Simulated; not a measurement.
**wB97M-V/6-31G(d) (spherical functions) run of CH8OSi2 (SMILES C[SiH2][SiH2]O)**

What is the energy change on altering one bond length of CH8OSi2 at wB97M-V/6-31G* (spherical functions)? 

The calculation is run with an electronic-structure code.

88 further runs of the same task are left out: 88 set aside as unsound or not needed. Runs told in other sessions of the task aren't counted.

**1. The molecule**

The species is CH8OSi2 (12 atoms), meant as a singlet with charge 0. SMILES: `C[SiH2][SiH2]O`. Geometry: relaxed at PBE0-D4/def2-TZVP. This is one conformer, not always the lowest.

Bond lengths: C1–Si2 1.878 Å, Si2–Si3 2.348 Å, Si3–O4 1.656 Å, C1–H5 1.092 Å, C1–H6 1.092 Å, C1–H7 1.092 Å, Si2–H8 1.491 Å, Si2–H9 1.494 Å, Si3–H10 1.495 Å, Si3–H11 1.486 Å, O4–H12 0.958 Å. Some angles: C1–Si2–Si3 111.4°, Si2–Si3–O4 112.9°, C1–Si2–H8 110.3°, C1–Si2–H9 109.9°, Si3–Si2–H8 109.8°, Si3–Si2–H9 108.3°, Si2–C1–H5 110.9°, Si2–C1–H6 110.7°, Si2–C1–H7 110.8°, Si2–Si3–H10 108.5°.

**2. The energy at wB97M-V/6-31G(d) (spherical functions)**

run.yaml reads:

```yaml
crystal:
  periodic: [false, false, false]
  atoms:
    - {symbol: C, position_ang: [-1.363900, 1.513800, -0.148900]}
    - {symbol: Si, position_ang: [-0.392800, 0.194400, 0.769900]}
    - {symbol: Si, position_ang: [0.929600, -1.075200, -0.697500]}
    - {symbol: O, position_ang: [1.869100, -2.191700, 0.084900]}
    - {symbol: H, position_ang: [-0.692800, 2.186400, -0.687200]}
    - {symbol: H, position_ang: [-1.958800, 2.110300, 0.546100]}
    - {symbol: H, position_ang: [-2.043300, 1.060200, -0.874000]}
    - {symbol: H, position_ang: [-1.318500, -0.701500, 1.520400]}
    - {symbol: H, position_ang: [0.506600, 0.832900, 1.777800]}
    - {symbol: H, position_ang: [1.768000, -0.141100, -1.510100]}
    - {symbol: H, position_ang: [0.088400, -1.859400, -1.638400]}
    - {symbol: H, position_ang: [2.426500, -1.874200, 0.796300]}
basis:
  gaussian:
    orbitals: 6-31G_st_-spherical.json
hamiltonian:
  xc: {name: wB97M-V}
accuracy: high
output:
  orbitals: {seedname: orbitals}
```

The basis set 6-31G* is read from a file made from the Basis Set Exchange's data (not shown).

The run is started by

```bash
$ dft run run.yaml --threads 1 --pin off --max-ram 2610MiB --events-out events.jsonl --progress --plain --runs-dir runs
```

The program printed:

```text
Warning: RAYON_NUM_THREADS=1 ignored (pool sized by the plan → 1); use --threads N
Functional definition: wB97M-V
  name "wB97M-V"
  parameter omega = 0.3/bohr
  parameter cx = 0.15
  parameter cx01 = 1.007
  parameter cx10 = 0.259
  parameter css00 = 0.443
  parameter css04 = -1.437
  parameter css10 = -4.535
  parameter css20 = -3.390
  parameter css43 = 4.278
  parameter cos00 = 1.000
  parameter cos10 = 1.358
  parameter cos20 = 2.924
  parameter cos21 = -8.812
  parameter cos60 = -1.390
  parameter cos61 = 9.142
  parameter b = 6.0
  parameter c = 0.01
  gx(w, u) = 1 - cx + cx01*u + cx10*w
  gss(w, u) = css00 + css04*u^4 + css10*w + css20*w^2 + css43*w^4*u^3
  gos(w, u) = cos00 + cos10*w + (cos20 + cos21*u)*w^2 + (cos60 + cos61*u)*w^6
  exchange = spin_sum(e_x_unif_sr(omega)*gx(b97_w, b97_u_x)) + cx*exact_x_sr(omega) + exact_x_lr(omega)
  correlation = spin_sum(e_c_pw_mod_same_spin*gss(b97_w, b97_u_same))
      + integral(e_c_pw_mod_opposite_spin*gos(b97_w_opposite, b97_u_opposite)) + vv10(b, c)
1893 factors; integrals over basis functions are off by at most 5.9e-9 eV
420 factors; integrals over basis functions are off by at most 2.4e-9 eV
mean field evaluation 1: about -18962.1411 eV, gradient 4.7e1 eV
mean field evaluation 2: about -18962.2368 eV, gradient 4.8e1 eV
mean field evaluation 4: about -18966.4135 eV, gradient 1.5e0 eV
mean field evaluation 8: about -18966.5802 eV, gradient 7.7e-2 eV
mean field evaluation 16: about -18966.5803 eV, gradient 6.7e-5 eV
mean field -18966.58027219 eV, -697.0089689933 hartree, gradient 2.3e-8 eV, S^2 0.000000; 0 other end points of the search recorded, 0 dependent functions left out
reference -18966.58027738 eV, -697.0089691840 hartree; 25, 25 occupied and 55, 55 virtual orbitals, 1893 factors
Total energy: -18966.58027738 eV, -697.0089691840 hartree
```

Run time: 40 s. Hardware: 1 thread of Intel Xeon 6975P-C (Granite Rapids), shared host; peak memory 0.62 GiB.

**3. The distorted shape, same level**

run.yaml reads:

```yaml
basis:
  gaussian:
    orbitals: 6-31G_st_-spherical.json
crystal:
  periodic: [false, false, false]
  atoms:
    - {symbol: C, position_ang: [-1.615405, 1.233587, 0.094866]}
    - {symbol: Si, position_ang: [-0.644305, -0.085813, 1.013666]}
    - {symbol: Si, position_ang: [0.678095, -1.355413, -0.453734]}
    - {symbol: O, position_ang: [1.617595, -2.471913, 0.328666]}
    - {symbol: H, position_ang: [-0.944305, 1.906187, -0.443434]}
    - {symbol: H, position_ang: [-2.210305, 1.830087, 0.789866]}
    - {symbol: H, position_ang: [-2.294805, 0.779987, -0.630234]}
    - {symbol: H, position_ang: [-1.570005, -0.981713, 1.764166]}
    - {symbol: H, position_ang: [0.255095, 0.552687, 2.021566]}
    - {symbol: H, position_ang: [1.768000, -0.141100, -1.510100]}
    - {symbol: H, position_ang: [-0.163105, -2.139613, -1.394634]}
    - {symbol: H, position_ang: [2.174995, -2.154413, 1.040066]}
hamiltonian:
  xc: {name: wB97M-V}
accuracy: high
output: {orbitals: {seedname: orbitals}}
```

The basis set 6-31G* is read from a file made from the Basis Set Exchange's data (not shown).

The run is started by

```bash
$ dft run run.yaml --threads 1 --pin off --max-ram 2610MiB --events-out events.jsonl --progress --plain --runs-dir runs
```

The program printed, shortened:

```text
Warning: RAYON_NUM_THREADS=1 ignored (pool sized by the plan → 1); use --threads N
[... 2 set-up lines as earlier in the session ...]
[...]
  gx(w, u) = 1 - cx + cx01*u + cx10*w
  gss(w, u) = css00 + css04*u^4 + css10*w + css20*w^2 + css43*w^4*u^3
  gos(w, u) = cos00 + cos10*w + (cos20 + cos21*u)*w^2 + (cos60 + cos61*u)*w^6
[...]
      + integral(e_c_pw_mod_opposite_spin*gos(b97_w_opposite, b97_u_opposite)) + vv10(b, c)
1897 factors; integrals over basis functions are off by at most 3.9e-9 eV
429 factors; integrals over basis functions are off by at most 2.4e-9 eV
[...]
mean field -18965.59689839 eV, -696.9728306726 hartree, gradient 3.3e-8 eV, S^2 0.000000; 0 other end points of the search recorded, 0 dependent functions left out
reference -18965.59690355 eV, -696.9728308620 hartree; 25, 25 occupied and 55, 55 virtual orbitals, 1897 factors
Total energy: -18965.59690355 eV, -696.9728308620 hartree
```

Run time: 40 s. Hardware: 1 thread of Intel Xeon 6975P-C (Granite Rapids), shared host; peak memory 0.62 GiB.

**4. Summary of results**

At wB97M-V/6-31G* (spherical functions):

| quantity | value |
| --- | --- |
| first shape: total energy | -697.00897 Eh |
| first shape: HOMO energy | -9.48 eV |
| first shape: LUMO energy | 1.64 eV |
| first shape: HOMO–LUMO gap | 11.12 eV |
| distorted shape: total energy | -696.97283 Eh |
| distorted shape: HOMO energy | -9.35 eV |
| distorted shape: LUMO energy | 1.50 eV |
| distorted shape: HOMO–LUMO gap | 10.86 eV |
| energy change with the Si3–H10 bond stretched from 1.495 to 1.944 Å | 0.983 eV |

What this shows: With the Si3–H10 bond stretched from 1.495 to 1.944 Å the energy rises by 0.98 eV (94.9 kJ/mol). The first shape isn't relaxed at this level, so the change isn't measured from a minimum.
